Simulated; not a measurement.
# CaZn2Sb2: the cost of one run

Program: an electronic-structure code. Level of theory: DFT PBE, scalar-relativistic, plane waves, PAW. These are calculated values, not measurements.

1 further run of the same task is left out (set aside as unsound or not needed).

## Step 1: The structure to begin with

Symmetry: P-3m1, No. 164, trigonal system. Conventional cell: a = 4.491 Å, b = 4.491 Å, c = 7.474 Å, α = 90.00°, β = 90.00°, γ = 120.00°. Around Ca (site symmetry -3m) lie 6 Sb at 3.23 Å. Around Zn (site symmetry 3m) lie 4 Sb at 2.72 to 2.81 Å. Sb (site symmetry 3m) is surrounded by 4 Zn at 2.72 to 2.81 Å.

Structure file:

```
Ca Zn Sb
1.0
     4.49107    0.00000    0.00000
    -2.24554    3.88938    0.00000
     0.00000    0.00000    7.47441
Ca Zn Sb
1 2 2
Cartesian
  0.0000 0.0000 0.0000
  0.0000 2.5929 4.7329
  2.2455 1.2965 2.7415
  0.0000 2.5929 1.9216
  2.2455 1.2965 5.5529
```

This cell was relaxed beforehand with the same method: volume 26.11 Å³/atom, gap on the mesh none (metal).

## Step 2: Relaxing to 0.001 eV/Å, with the smearing for a metal

The response runs start from a cell at rest, found with their own mesh and filling of the bands.

input.yaml reads:

```yaml
crystal:
  lattice:
    - [4.4910741595, 0.0, 0.0]
    - [-2.2455370797, 3.8893843124, 0.0]
    - [0.0, 0.0, 7.4744112352]
  atoms:
    - { symbol: Ca, position: [0.0, 0.0, 0.0] }
    - { symbol: Zn, position: [0.3333333333, 0.6666666667, 0.6332146146] }
    - { symbol: Zn, position: [0.6666666667, 0.3333333333, 0.3667853854] }
    - { symbol: Sb, position: [0.3333333333, 0.6666666667, 0.2570839813] }
    - { symbol: Sb, position: [0.6666666667, 0.3333333333, 0.7429160187] }
basis:
  ecutwfc: 420
kpoints:
  mp_grid: { grid: [9, 9, 6] }
hamiltonian:
  xc: pbe
scf:
  occupations: { method: fermi_dirac, width: 0.15 }
output:
  forces: true
  stress: true
  eigenvalues: true
relax:
  adjacent_minimum: "off"
  f_tol: 0.001
  max_steps: 60
  cell: { stress_tol: 0.01 }
```

Command:

```bash
$ dft run input.yaml --threads 2 --pin off --max-ram 5120MiB --backend cpu --events-out ev --progress --plain --runs-dir out
```

**Question.** How long does this run take on 2 threads of Arm Neoverse V2, shared host, and how much memory does it need?

About 35 s, with a peak of 0.57 GiB.
